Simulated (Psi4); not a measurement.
# C4F6 (hexafluoro-1,3-butadiene): revPBE/def2-SVP

Aim: the vertical ionisation energy of C4F6 (hexafluoro-1,3-butadiene) at revPBE/def2-SVP, from 2 runs. 

The results are computed with Psi4 1.11.

## (1) The system as given

C4F6 has 10 atoms, charge 0, and is taken as a singlet. As SMILES, `FC(F)=C(F)C(F)=C(F)F`. Geometry: relaxed at PBE0-D4/def2-TZVP. This is one conformer, not always the lowest.

Bond lengths: F1–C2 1.305 Å, C2–F3 1.305 Å, C2–C4 1.331 Å, C4–F5 1.337 Å, C4–C6 1.449 Å, C6–F7 1.337 Å, C6–C8 1.331 Å, C8–F9 1.305 Å, C8–F10 1.305 Å. Some angles: F1–C2–F3 112.3°, F1–C2–C4 123.7°, F3–C2–C4 124.0°, C2–C4–F5 118.1°, C2–C4–C6 125.1°, F5–C4–C6 116.8°, C4–C6–F7 116.8°, C4–C6–C8 125.1°, F7–C6–C8 118.1°, C6–C8–F9 124.0°.

## (2) A single-point energy at revPBE/def2-SVP

job.json

```json
{
 "schema_name": "qcschema_input",
 "schema_version": 1,
 "molecule": {
  "schema_name": "qcschema_molecule",
  "schema_version": 2,
  "symbols": ["F", "C", "F", "C", "F", "C", "F", "C", "F", "F"],
  "geometry": [-3.88113841, 3.1422366, 2.60239854, -1.82965173, 1.80869467, 2.29951323, -0.41840426, 1.78754863, 4.32259733, -1.26167565, 0.58747806, 0.17636814, -2.81952807, 0.84393279, -1.79695947, 0.88794451, -1.0750274, -0.15431504, 1.62784788, -2.39874275, 1.86733287, 2.12117978, -1.42833059, -2.31670974, 1.64430739, -0.18816003, -4.39506833, 3.92915635, -3.07957328, -2.60513864],
  "molecular_charge": 0,
  "molecular_multiplicity": 1,
  "fix_symmetry": "c1"
 },
 "driver": "energy",
 "model": {
  "method": "revpbe",
  "basis": "def2-SVP"
 },
 "keywords": {
  "puream": true,
  "e_convergence": 1e-09,
  "d_convergence": 1e-08,
  "scf_type": "pk",
  "dft_radial_points": 99,
  "dft_spherical_points": 590
 }
}
```

Launch:

```console
psi4 --qcschema job.json -n 1 --memory 2200MB
```

stdout:

```text
[...]
  Running in c1 symmetry.
[...]
  Nuclear repulsion =  564.449321351638559
[...]
  Multiplicity = 1
[...]
  Nalpha       = 39
  Nbeta        = 39
[...]
    Number of basis functions: 140
[...]
   @RKS iter   1:  -750.38264804550784    2.92014e-01   4.52726e-03 ADIIS/DIIS
[...]
   @RKS iter  12:  -750.57836376905482   -2.30784e-11   2.40998e-09 DIIS
[...]
    Orbital Energies [Eh]
    ---------------------
    Doubly Occupied:
       1A    -24.333611     2A    -24.333558     3A    -24.332211
       4A    -24.332209     5A    -24.304170     6A    -24.304166
       7A    -10.078849     8A    -10.078812     9A    -10.009800
      10A    -10.009694    11A     -1.198066    12A     -1.197254
      13A     -1.139775    14A     -1.137462    15A     -1.130676
      16A     -1.123887    17A     -0.755743    18A     -0.707046
      19A     -0.609482    20A     -0.580072    21A     -0.553690
      22A     -0.546349    23A     -0.525040    24A     -0.517383
      25A     -0.490044    26A     -0.483522    27A     -0.480897
      28A     -0.421813    29A     -0.409865    30A     -0.409293
      31A     -0.403999    32A     -0.399889    33A     -0.399197
      34A     -0.383872    35A     -0.378822    36A     -0.374039
[...]
  @RKS Final Energy:  -750.57836376905482
   => Energetics <=
    Nuclear Repulsion Energy =            564.4493213516385595
    One-Electron Energy =               -2162.1685317595711240
    Two-Electron Energy =                 931.3416572407638796
    DFT Exchange-Correlation Energy =     -84.2008106018860047
    Empirical Dispersion Energy =           0.0000000000000000
    VV10 Nonlocal Energy =                  0.0000000000000000
    Total Energy =                       -750.5783637690548176
[...]
 Multipole Moments:
 ------------------------------------------------------------------------------------
     Multipole            Electronic (a.u.)      Nuclear  (a.u.)        Total (a.u.)
 ------------------------------------------------------------------------------------
 L = 1.  Multiply by 2.5417464519 to convert [e a0] to [Debye]
 Dipole X            :          0.0895309           -0.0304044            0.0591265
 Dipole Y            :          0.1167866           -0.0396456            0.0771410
 Dipole Z            :         -0.0052799            0.0017932           -0.0034867
 Magnitude           :                                                    0.0972566
[...]
```

The result, in JSON:

```text
{
 "driver": "energy",
 "model": {
  "method": "revpbe",
  "basis": "def2-SVP"
 },
 "success": true,
 "return_result": -750.5783637690548,
 "properties": {
  "calcinfo_nbasis": 140,
  "calcinfo_nmo": 140,
  "calcinfo_nalpha": 39,
  "calcinfo_nbeta": 39,
  "calcinfo_natom": 10,
  "nuclear_repulsion_energy": 564.4493213516386,
  "return_energy": -750.5783637690548,
  "scf_one_electron_energy": -2162.168531759571,
  "scf_two_electron_energy": 931.3416572407639,
  "scf_xc_energy": -84.200810601886,
  "scf_dipole_moment": [0.05912653642013965, 0.07714102234795162, -0.003486718613771478],
  "scf_total_energy": -750.5783637690548,
  "scf_iterations": 12
 }
}
```

Run time: 21 s. Hardware: 1 thread of Intel Xeon 6975P-C (Granite Rapids), shared host; peak memory 1.1 GiB.

## (3) The doublet cation at the same level

c4f6.json

```json
{
  "schema_name": "qcschema_input",
  "schema_version": 1,
  "molecule": {
    "schema_name": "qcschema_molecule",
    "schema_version": 2,
    "symbols": ["F", "C", "F", "C", "F", "C", "F", "C", "F", "F"],
    "geometry": [-3.88113841, 3.1422366, 2.60239854, -1.82965173, 1.80869467, 2.29951323, -0.41840426, 1.78754863, 4.32259733, -1.26167565, 0.58747806, 0.17636814, -2.81952807, 0.84393279, -1.79695947, 0.88794451, -1.0750274, -0.15431504, 1.62784788, -2.39874275, 1.86733287, 2.12117978, -1.42833059, -2.31670974, 1.64430739, -0.18816003, -4.39506833, 3.92915635, -3.07957328, -2.60513864],
    "molecular_charge": 1,
    "molecular_multiplicity": 2,
    "fix_symmetry": "c1"
  },
  "driver": "energy",
  "model": {
    "method": "revpbe",
    "basis": "def2-SVP"
  },
  "keywords": {
    "reference": "uks",
    "puream": true,
    "e_convergence": 1e-09,
    "d_convergence": 1e-08,
    "scf_type": "pk",
    "dft_radial_points": 99,
    "dft_spherical_points": 590,
    "maxiter": 100,
    "scf_properties": ["LOWDIN_CHARGES", "WIBERG_LOWDIN_INDICES", "DIPOLE"]
  }
}
```

Launch:

```console
psi4 --qcschema c4f6.json -n 1 --memory 2200MB
```

stdout:

```text
[...]
  Running in c1 symmetry.
[...]
  Nuclear repulsion =  564.449321351638559
[...]
  Multiplicity = 2
[...]
  Nalpha       = 39
  Nbeta        = 38
[...]
    Number of basis functions: 140
[...]
   @UKS iter   1:  -750.16090912748029    5.13753e-01   3.28739e-03 DIIS/ADIIS
[...]
   @UKS iter  14:  -750.26073560013185   -5.68434e-12   8.12212e-09 DIIS
[...]
   @S^2 Observed:                7.516477219E-01
[...]
    Orbital Energies [Eh]
    ---------------------
    Alpha Occupied:
       1A    -24.566720     2A    -24.566665     3A    -24.563675
       4A    -24.563673     5A    -24.542045     6A    -24.542041
       7A    -10.344429     8A    -10.344390     9A    -10.271626
      10A    -10.271521    11A     -1.428117    12A     -1.427053
      13A     -1.370235    14A     -1.368612    15A     -1.362976
      16A     -1.356429    17A     -1.012469    18A     -0.965181
      19A     -0.843111    20A     -0.806190    21A     -0.786704
      22A     -0.774452    23A     -0.757726    24A     -0.744652
      25A     -0.727267    26A     -0.718119    27A     -0.711619
      28A     -0.656152    29A     -0.636883    30A     -0.633153
      31A     -0.631254    32A     -0.625077    33A     -0.624961
      34A     -0.607233    35A     -0.599991    36A     -0.599168
[...]
  @UKS Final Energy:  -750.26073560013185
   => Energetics <=
    Nuclear Repulsion Energy =            564.4493213516385595
    One-Electron Energy =               -2144.0486556372461564
    Two-Electron Energy =                 913.0789301595682446
    DFT Exchange-Correlation Energy =     -83.7403314740924003
    Empirical Dispersion Energy =           0.0000000000000000
    VV10 Nonlocal Energy =                  0.0000000000000000
    Total Energy =                       -750.2607356001318522
[...]
 Multipole Moments:
 ------------------------------------------------------------------------------------
     Multipole            Electronic (a.u.)      Nuclear  (a.u.)        Total (a.u.)
 ------------------------------------------------------------------------------------
 L = 1.  Multiply by 2.5417464519 to convert [e a0] to [Debye]
 Dipole X            :          0.1053971           -0.0304044            0.0749928
 Dipole Y            :          0.1375076           -0.0396456            0.0978621
 Dipole Z            :         -0.0062136            0.0017932           -0.0044204
 Magnitude           :                                                    0.1233711
[...]
```

The result, in JSON:

```text
{
 "driver": "energy",
 "model": {
  "method": "revpbe",
  "basis": "def2-SVP"
 },
 "success": true,
 "return_result": -750.2607356001319,
 "properties": {
  "calcinfo_nbasis": 140,
  "calcinfo_nmo": 140,
  "calcinfo_nalpha": 39,
  "calcinfo_nbeta": 38,
  "calcinfo_natom": 10,
  "nuclear_repulsion_energy": 564.4493213516386,
  "return_energy": -750.2607356001319,
  "scf_one_electron_energy": -2144.048655637246,
  "scf_two_electron_energy": 913.0789301595682,
  "scf_xc_energy": -83.7403314740924,
  "scf_dipole_moment": [0.07499277419015327, 0.09786205504667334, -0.004420447605030575],
  "scf_total_energy": -750.2607356001319,
  "scf_iterations": 14
 }
}
```

It took 34 s on 1 thread of Intel Xeon 6975P-C (Granite Rapids), shared host; peak memory 1.1 GiB.

## (4) Results

Level: revPBE/def2-SVP.

| quantity | value |
| --- | --- |
| singlet C4F6: total energy | -750.57836 Eh |
| singlet C4F6: dipole moment | 0.25 D |
| singlet C4F6: HOMO energy | -5.50 eV |
| singlet C4F6: LUMO energy | -1.50 eV |
| singlet C4F6: HOMO–LUMO gap | 4.00 eV |
| doublet cation: total energy | -750.26074 Eh |
| doublet cation: HOMO energy (highest over α and β) | -12.37 eV |
| doublet cation: LUMO energy (lowest over α and β) | -11.78 eV |
| doublet cation: ⟨S²⟩ | 0.752 |
| vertical ionisation energy (to the doublet cation) | 8.643 eV |

What this shows: Removing an electron at fixed nuclei costs 8.64 eV (834 kJ/mol). The negative HOMO energy of the first species, 5.50 eV, lies 3.14 eV below that difference.
